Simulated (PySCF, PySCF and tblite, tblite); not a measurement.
# C₇H₁₂O: conformers and averaged spectra, part 2 of 3

PySCF and tblite. Atoms count from 0.

## Step 7: Couplings, conformer 1: B3LYP/6-31G*+pcJ-1

What the job is given:

```
{"job": {"xc": "B3LYP", "basis": {"default": "6-31G*", "H": "pcJ-1"}, "nuclei": ["H", "F", "P", "Si", "B"], "kind": "j"}, "charge": 0, "multiplicity": 1}
C      2.447115     0.144932     0.202769
C      1.341182    -0.408567    -0.687841
C      0.050358    -0.658431     0.090715
C     -1.051218    -1.300327    -0.783842
O     -2.305925    -0.813462    -0.341571
C     -2.090676     0.412945     0.291913
C     -1.296615     1.469760    -0.421279
C     -0.638809     0.589847     0.610571
H      2.156716     1.106294     0.618838
H      2.654327    -0.538122     1.023670
H      3.361703     0.281158    -0.369488
H      1.146823     0.295089    -1.499714
H      1.669598    -1.350702    -1.133498
H      0.272241    -1.309486     0.943475
H     -0.897022    -1.032934    -1.838315
H     -1.075287    -2.389390    -0.707733
H     -2.906399     0.670676     0.950478
H     -1.487407     2.496853    -0.151020
H     -1.056269     1.329208    -1.462653
H     -0.299584     1.015337     1.541991
```

Log:

```text
coarse grid: 16128 points
cycle   1  E = -349.1215264828  dE =  1.148e+00  |g| = 6.633e-01  |ddm| = 3.783e+00
cycle   2  E = -349.0514522317  dE =  7.007e-02  |g| = 9.044e-01  |ddm| = 1.445e+00
cycle   3  E = -349.2200133569  dE = -1.686e-01  |g| = 1.048e-01  |ddm| = 8.947e-01
cycle   4  E = -349.2218662333  dE = -1.853e-03  |g| = 4.441e-02  |ddm| = 1.193e-01
cycle   5  E = -349.2223083021  dE = -4.421e-04  |g| = 8.299e-03  |ddm| = 4.929e-02
cycle   6  E = -349.2223224142  dE = -1.411e-05  |g| = 2.997e-03  |ddm| = 1.158e-02
cycle   7  E = -349.2223245814  dE = -2.167e-06  |g| = 4.152e-04  |ddm| = 2.990e-03
final grid: 154128 points
cycle   8  E = -349.1603491571  dE = -6.584e-05  |g| = 8.374e-03  |ddm| = 3.314e-02
cycle   9  E = -349.1603389529  dE =  1.020e-05  |g| = 1.074e-02  |ddm| = 1.731e-02
cycle  10  E = -349.1603669685  dE = -2.802e-05  |g| = 1.295e-03  |ddm| = 1.030e-02
cycle  11  E = -349.1603672825  dE = -3.141e-07  |g| = 3.361e-04  |ddm| = 1.444e-03
cycle  12  E = -349.1603673042  dE = -2.167e-08  |g| = 5.631e-05  |ddm| = 3.454e-04
cycle  13  E = -349.1603673048  dE = -6.401e-10  |g| = 1.781e-05  |ddm| = 8.320e-05
converged SCF energy = -349.1603673048

Indirect spin-spin couplings (Hz)
  i      j    bonds     total        FC       PSO       DSO        SD
  8 H    9 H    2    -13.166   -12.686     2.027    -2.507         -
  8 H   10 H    2    -13.890   -13.382     2.108    -2.616         -
  8 H   11 H    3      4.393     4.446     0.150    -0.203         -
  8 H   12 H    3     14.811    15.711     1.850    -2.750         -
  8 H   13 H    4     -0.303    -0.226     0.183    -0.260         -
  8 H   14 H    5     -0.232    -0.019     0.554    -0.768         -
  8 H   15 H    5     -0.157     0.156     0.814    -1.126         -
  8 H   16 H    6     -0.184     0.006     0.480    -0.670         -
  8 H   19 H    5      0.826     0.241    -1.377     1.962         -
  9 H   10 H    2    -13.889   -13.364     2.151    -2.675         -
  9 H   11 H    3     13.971    14.866     1.831    -2.726         -
  9 H   12 H    3      3.547     3.664     0.343    -0.461         -
  9 H   13 H    4      0.248    -0.282    -1.198     1.728         -
  9 H   14 H    5     -0.253     0.006     0.701    -0.960         -
  9 H   16 H    6     -0.242    -0.006     0.582    -0.818         -
  9 H   17 H    6     -0.245     0.009     0.590    -0.844         -
  9 H   18 H    6     -0.235     0.030     0.636    -0.901         -
 10 H   11 H    3      3.180     3.289     0.249    -0.358         -
 10 H   12 H    3      4.252     4.354     0.275    -0.377         -
 10 H   13 H    4     -0.560    -0.151     0.950    -1.359         -
 10 H   14 H    5     -0.278    -0.121     0.499    -0.656         -
 10 H   15 H    5     -0.311    -0.066     0.676    -0.921         -
 10 H   16 H    6     -0.313    -0.003     0.765    -1.075         -
 10 H   17 H    6     -0.223    -0.014     0.475    -0.683         -
 11 H   12 H    2    -12.971   -12.720     1.650    -1.901         -
 11 H   13 H    3     10.839    11.655     1.732    -2.549         -
 11 H   14 H    4      0.279    -0.345    -1.366     1.990         -
 11 H   15 H    4     -0.366    -0.041     0.775    -1.101         -
 11 H   16 H    5     -0.226     0.182     0.932    -1.341         -
 11 H   18 H    5      0.551    -0.268    -1.971     2.790         -
 11 H   19 H    4     -0.440    -0.150     0.557    -0.847         -
 12 H   13 H    3      2.830     2.826     0.162    -0.158         -
 12 H   16 H    5      0.303     0.747     1.038    -1.482         -
 12 H   17 H    5     -0.360     0.051     0.959    -1.370         -
 12 H   19 H    4     -0.992    -0.501     1.105    -1.596         -
 13 H   14 H    3      9.174     9.924     1.500    -2.251         -
 13 H   15 H    3      9.443     9.181    -0.384     0.647         -
 13 H   16 H    4     -0.604    -0.229     0.752    -1.127         -
 13 H   17 H    4      0.315     0.833     1.266    -1.784         -
 13 H   18 H    4     -1.286    -0.737     1.199    -1.747         -
 13 H   19 H    3      5.939     5.800    -0.167     0.306         -
 14 H   15 H    2     -9.971    -9.673     1.485    -1.783         -
 14 H   16 H    4     -0.831    -0.103     1.467    -2.195         -
 14 H   17 H    5     -0.426    -0.032     0.832    -1.226         -
 14 H   18 H    5      0.863     0.093    -1.808     2.578         -
 14 H   19 H    4     -1.001    -0.381     1.383    -2.002         -
 15 H   16 H    4     -0.978    -0.353     1.333    -1.958         -
 15 H   17 H    5     -0.970    -0.373     1.341    -1.938         -
 15 H   18 H    5     -0.602    -0.172     0.897    -1.327         -
 15 H   19 H    4     -0.324     0.220     1.212    -1.756         -
 16 H   17 H    3      6.187     6.188     0.284    -0.286         -
 16 H   18 H    3      1.312     2.124     1.694    -2.506         -
 16 H   19 H    3      5.633     5.744     0.414    -0.525         -
 17 H   18 H    2     -8.393    -7.886     2.154    -2.661         -
 17 H   19 H    3      9.860     9.805     0.233    -0.178         -
 18 H   19 H    3      4.228     4.961     1.726    -2.458         -
```

It took 78 s on 1 thread of Arm Neoverse V1, shared host; peak memory 1.1 GiB.

In short: HOMO -6.17 eV, LUMO 1.27 eV; dipole 1.48 D.

## Step 8: Couplings, conformer 2: B3LYP/6-31G*+pcJ-1

What the job is given:

```
{"job": {"xc": "B3LYP", "basis": {"default": "6-31G*", "H": "pcJ-1"}, "nuclei": ["H", "F", "P", "Si", "B"], "kind": "j"}, "charge": 0, "multiplicity": 1}
C     -2.556176    -0.056385     0.226888
C     -1.178307     0.557988     0.444091
C     -0.215904     0.242487    -0.699798
C      0.147294    -1.256009    -0.803197
O      1.487297    -1.352596    -1.257267
C      2.141896    -0.165255    -0.921672
C      2.060409     0.332020     0.493452
C      1.147761     0.895196    -0.565828
H     -2.493970    -1.141109     0.187080
H     -3.225160     0.219748     1.038687
H     -2.987362     0.296480    -0.707402
H     -1.275588     1.643253     0.523190
H     -0.760884     0.194987     1.385373
H     -0.666258     0.577560    -1.640796
H      0.051807    -1.737256     0.179823
H     -0.476717    -1.799720    -1.515117
H      3.025391    -0.011234    -1.522782
H      2.865133     0.960737     0.841790
H      1.650140    -0.313601     1.252686
H      1.254051     1.923387    -0.875225
```

Log:

```text
coarse grid: 16128 points
cycle   1  E = -349.1226692367  dE =  1.147e+00  |g| = 6.619e-01  |ddm| = 3.784e+00
cycle   2  E = -349.0547132154  dE =  6.796e-02  |g| = 8.987e-01  |ddm| = 1.464e+00
cycle   3  E = -349.2205627692  dE = -1.658e-01  |g| = 1.087e-01  |ddm| = 9.118e-01
cycle   4  E = -349.2226086221  dE = -2.046e-03  |g| = 4.388e-02  |ddm| = 1.246e-01
cycle   5  E = -349.2230460224  dE = -4.374e-04  |g| = 7.571e-03  |ddm| = 4.881e-02
cycle   6  E = -349.2230575465  dE = -1.152e-05  |g| = 2.783e-03  |ddm| = 1.088e-02
cycle   7  E = -349.2230594239  dE = -1.877e-06  |g| = 3.878e-04  |ddm| = 2.852e-03
final grid: 154128 points
cycle   8  E = -349.1599303983  dE = -6.602e-05  |g| = 8.254e-03  |ddm| = 3.401e-02
cycle   9  E = -349.1599204740  dE =  9.924e-06  |g| = 1.056e-02  |ddm| = 1.732e-02
cycle  10  E = -349.1599478652  dE = -2.739e-05  |g| = 1.219e-03  |ddm| = 1.024e-02
cycle  11  E = -349.1599481359  dE = -2.707e-07  |g| = 3.543e-04  |ddm| = 1.368e-03
cycle  12  E = -349.1599481597  dE = -2.372e-08  |g| = 5.750e-05  |ddm| = 3.590e-04
cycle  13  E = -349.1599481604  dE = -6.999e-10  |g| = 1.925e-05  |ddm| = 8.692e-05
converged SCF energy = -349.1599481604

Indirect spin-spin couplings (Hz)
  i      j    bonds     total        FC       PSO       DSO        SD
  8 H    9 H    2    -13.873   -13.367     2.121    -2.626         -
  8 H   10 H    2    -13.211   -12.738     2.030    -2.502         -
  8 H   11 H    3     15.439    16.342     1.855    -2.757         -
  8 H   12 H    3      4.356     4.419     0.205    -0.267         -
  8 H   13 H    4     -0.319    -0.218     0.208    -0.309         -
  8 H   14 H    5      0.527    -0.066    -1.338     1.931         -
  8 H   15 H    5      0.869     0.366    -1.127     1.631         -
  8 H   16 H    6     -0.279     0.028     0.718    -1.024         -
  8 H   17 H    6     -0.267     0.000     0.649    -0.916         -
  8 H   19 H    5     -0.199     0.131     0.819    -1.149         -
  9 H   10 H    2    -13.920   -13.396     2.152    -2.676         -
  9 H   11 H    3      4.357     4.457     0.269    -0.370         -
  9 H   12 H    3      3.209     3.315     0.264    -0.370         -
  9 H   13 H    4     -0.620    -0.213     0.946    -1.353         -
  9 H   16 H    6     -0.208     0.105     0.764    -1.078         -
  9 H   17 H    6     -0.208     0.016     0.559    -0.783         -
  9 H   19 H    5     -0.301    -0.054     0.643    -0.889         -
 10 H   11 H    3      3.728     3.839     0.337    -0.448         -
 10 H   12 H    3     14.312    15.206     1.839    -2.733         -
 10 H   13 H    4      0.251    -0.269    -1.180     1.700         -
 10 H   14 H    5     -0.153     0.054     0.506    -0.713         -
 10 H   16 H    6     -0.297    -0.030     0.642    -0.909         -
 10 H   17 H    6     -0.242     0.038     0.694    -0.974         -
 11 H   12 H    2    -13.620   -13.364     1.614    -1.870         -
 11 H   13 H    3      2.921     2.890     0.125    -0.094         -
 11 H   14 H    4     -0.631    -0.226     0.955    -1.360         -
 11 H   15 H    4     -0.597    -0.139     1.104    -1.562         -
 11 H   16 H    5     -0.312     0.040     0.863    -1.215         -
 12 H   13 H    3     11.014    11.830     1.735    -2.551         -
 12 H   14 H    4      0.305    -0.372    -1.521     2.198         -
 12 H   15 H    4     -0.410    -0.087     0.725    -1.049         -
 12 H   16 H    5     -0.260     0.148     0.936    -1.343         -
 12 H   18 H    5      0.616    -0.178    -1.910     2.705         -
 12 H   19 H    4     -0.413    -0.121     0.611    -0.903         -
 13 H   14 H    3      8.989     9.735     1.492    -2.238         -
 13 H   15 H    3      9.295     9.022    -0.424     0.697         -
 13 H   16 H    4     -0.594    -0.220     0.749    -1.122         -
 13 H   17 H    4      0.272     0.788     1.262    -1.779         -
 13 H   18 H    4     -1.305    -0.757     1.199    -1.747         -
 13 H   19 H    3      5.891     5.761    -0.126     0.256         -
 14 H   15 H    2     -9.825    -9.546     1.420    -1.700         -
 14 H   16 H    4     -0.866    -0.146     1.454    -2.175         -
 14 H   17 H    5     -0.412    -0.023     0.822    -1.212         -
 14 H   18 H    5      0.905     0.123    -1.833     2.614         -
 14 H   19 H    4     -0.990    -0.372     1.378    -1.997         -
 15 H   16 H    4     -0.994    -0.375     1.320    -1.939         -
 15 H   17 H    5     -0.973    -0.378     1.334    -1.930         -
 15 H   18 H    5     -0.595    -0.169     0.886    -1.312         -
 15 H   19 H    4     -0.318     0.228     1.216    -1.762         -
 16 H   17 H    3      6.179     6.182     0.293    -0.296         -
 16 H   18 H    3      1.266     2.078     1.702    -2.514         -
 16 H   19 H    3      5.502     5.629     0.449    -0.577         -
 17 H   18 H    2     -8.379    -7.867     2.169    -2.682         -
 17 H   19 H    3      9.820     9.775     0.267    -0.222         -
 18 H   19 H    3      4.071     4.810     1.743    -2.482         -
```

Run time: 80 s. Hardware: 1 thread of Arm Neoverse V1, shared host; peak memory 1.2 GiB.

This run: HOMO -6.15 eV, LUMO 1.27 eV; dipole 1.54 D.

## Step 9: Couplings, conformer 3: B3LYP/6-31G*+pcJ-1

What the job is given:

```
{"job": {"xc": "B3LYP", "basis": {"default": "6-31G*", "H": "pcJ-1"}, "nuclei": ["H", "F", "P", "Si", "B"], "kind": "j"}, "charge": 0, "multiplicity": 1}
C      1.860537     0.967278    -0.267919
C      1.566253    -0.237251     0.618020
C      0.123750    -0.751667     0.589275
C     -0.305916    -1.406103    -0.739938
O     -1.716893    -1.295233    -0.828246
C     -2.104409    -0.177873    -0.080366
C     -1.412606     1.126884    -0.343263
C     -0.984832     0.260526     0.814831
H      1.261864     1.822150     0.033838
H      2.910701     1.236450    -0.176943
H      1.662730     0.749499    -1.314402
H      2.222725    -1.063405     0.333019
H      1.804605     0.028973     1.650530
H      0.034390    -1.502832     1.384972
H      0.164761    -0.900823    -1.592673
H     -0.055329    -2.467566    -0.790325
H     -3.145720    -0.225365     0.199961
H     -1.954020     2.029470    -0.104253
H     -0.783518     1.212048    -1.212698
H     -1.154222     0.605516     1.823545
```

Log:

```text
coarse grid: 16128 points
cycle   1  E = -349.1184470573  dE =  1.149e+00  |g| = 6.627e-01  |ddm| = 3.792e+00
cycle   2  E = -349.0472023757  dE =  7.124e-02  |g| = 9.068e-01  |ddm| = 1.454e+00
cycle   3  E = -349.2168104515  dE = -1.696e-01  |g| = 1.045e-01  |ddm| = 9.067e-01
cycle   4  E = -349.2186307355  dE = -1.820e-03  |g| = 4.522e-02  |ddm| = 1.201e-01
cycle   5  E = -349.2190853362  dE = -4.546e-04  |g| = 9.054e-03  |ddm| = 5.057e-02
cycle   6  E = -349.2191029115  dE = -1.758e-05  |g| = 2.515e-03  |ddm| = 1.240e-02
cycle   7  E = -349.2191043860  dE = -1.475e-06  |g| = 5.572e-04  |ddm| = 2.648e-03
final grid: 154128 points
cycle   8  E = -349.1568748613  dE = -7.775e-05  |g| = 9.023e-03  |ddm| = 3.839e-02
cycle   9  E = -349.1568615045  dE =  1.336e-05  |g| = 1.191e-02  |ddm| = 1.819e-02
cycle  10  E = -349.1568951584  dE = -3.365e-05  |g| = 1.419e-03  |ddm| = 1.110e-02
cycle  11  E = -349.1568955357  dE = -3.773e-07  |g| = 3.847e-04  |ddm| = 1.584e-03
cycle  12  E = -349.1568955642  dE = -2.853e-08  |g| = 7.048e-05  |ddm| = 4.261e-04
cycle  13  E = -349.1568955654  dE = -1.150e-09  |g| = 1.286e-05  |ddm| = 1.100e-04
cycle  14  E = -349.1568955654  dE = -3.979e-11  |g| = 3.652e-06  |ddm| = 1.900e-05
converged SCF energy = -349.1568955654

Indirect spin-spin couplings (Hz)
  i      j    bonds     total        FC       PSO       DSO        SD
  8 H    9 H    2    -14.066   -13.589     2.034    -2.510         -
  8 H   10 H    2    -12.763   -12.333     1.878    -2.309         -
  8 H   11 H    3     15.092    15.976     1.814    -2.698         -
  8 H   12 H    3      4.325     4.391     0.164    -0.230         -
  8 H   13 H    4     -0.901    -0.484     0.934    -1.351         -
  8 H   15 H    5     -0.318     0.068     0.907    -1.293         -
  8 H   16 H    6     -0.248     0.029     0.682    -0.959         -
  8 H   17 H    6      0.170     0.010    -0.466     0.625         -
  8 H   18 H    6      0.882     0.222    -1.527     2.187         -
  9 H   10 H    2    -14.478   -14.033     2.025    -2.470         -
  9 H   11 H    3      4.325     4.403     0.234    -0.312         -
  9 H   12 H    3      3.891     3.989     0.253    -0.351         -
  9 H   13 H    4     -0.150     0.259     1.120    -1.530         -
  9 H   14 H    5     -0.262    -0.116     0.360    -0.506         -
  9 H   15 H    5     -0.326    -0.041     0.715    -0.999         -
  9 H   16 H    6     -0.339     0.023     0.877    -1.240         -
  9 H   17 H    6     -0.279    -0.009     0.645    -0.915         -
  9 H   18 H    6      0.224     0.377     0.410    -0.563         -
  9 H   19 H    5     -0.289     0.003     0.672    -0.964         -
 10 H   11 H    3      3.509     3.615     0.249    -0.354         -
 10 H   12 H    3     15.125    16.018     1.823    -2.716         -
 10 H   13 H    4     -1.072    -0.592     1.077    -1.557         -
 10 H   14 H    5      0.530    -0.433    -2.375     3.338         -
 10 H   16 H    6     -0.366    -0.028     0.765    -1.102         -
 10 H   18 H    6      0.703    -0.052    -1.826     2.580         -
 10 H   19 H    5     -0.351     0.014     0.783    -1.148         -
 11 H   12 H    2    -14.419   -14.136     1.751    -2.035         -
 11 H   13 H    3      2.497     2.469     0.096    -0.068         -
 11 H   16 H    5     -0.193     0.232     1.011    -1.436         -
 11 H   17 H    5     -0.331     0.096     0.983    -1.410         -
 11 H   18 H    5      0.410     0.619     0.447    -0.655         -
 11 H   19 H    4     -0.992    -0.548     1.040    -1.484         -
 12 H   13 H    3      5.874     5.664    -0.232     0.441         -
 12 H   14 H    4     -0.964    -0.510     1.043    -1.497         -
 12 H   15 H    4     -0.930    -0.572     0.907    -1.265         -
 12 H   16 H    5     -0.350    -0.006     0.841    -1.185         -
 12 H   17 H    5     -0.242     0.013     0.548    -0.804         -
 12 H   18 H    5     -0.210     0.054     0.546    -0.810         -
 13 H   14 H    3     10.842    11.627     1.548    -2.332         -
 13 H   15 H    3      9.474     9.223    -0.359     0.610         -
 13 H   16 H    4     -0.551    -0.216     0.651    -0.985         -
 13 H   17 H    4      0.201     0.715     1.264    -1.778         -
 13 H   18 H    4     -1.367    -0.814     1.206    -1.759         -
 13 H   19 H    3      5.396     5.278    -0.117     0.235         -
 14 H   15 H    2     -9.818    -9.545     1.441    -1.715         -
 14 H   16 H    4     -0.818    -0.097     1.452    -2.172         -
 14 H   17 H    5     -0.468    -0.080     0.806    -1.194         -
 14 H   18 H    5      0.883     0.045    -1.996     2.834         -
 14 H   19 H    4     -1.009    -0.395     1.349    -1.964         -
 15 H   16 H    4     -1.031    -0.404     1.341    -1.968         -
 15 H   17 H    5     -0.961    -0.363     1.340    -1.939         -
 15 H   18 H    5     -0.594    -0.181     0.858    -1.271         -
 15 H   19 H    4     -0.229     0.331     1.264    -1.824         -
 16 H   17 H    3      6.141     6.145     0.296    -0.301         -
 16 H   18 H    3      1.071     1.864     1.668    -2.461         -
 16 H   19 H    3      5.500     5.619     0.429    -0.549         -
 17 H   18 H    2     -8.454    -7.966     2.107    -2.596         -
 17 H   19 H    3      9.978     9.903     0.206    -0.131         -
 18 H   19 H    3      4.514     5.244     1.715    -2.446         -
```

Run time: 79 s. Hardware: 1 thread of Arm Neoverse V1, shared host; peak memory 1.1 GiB.

In short: HOMO -6.15 eV, LUMO 1.24 eV; dipole 1.55 D.

(Continued in part 3 of 3.)
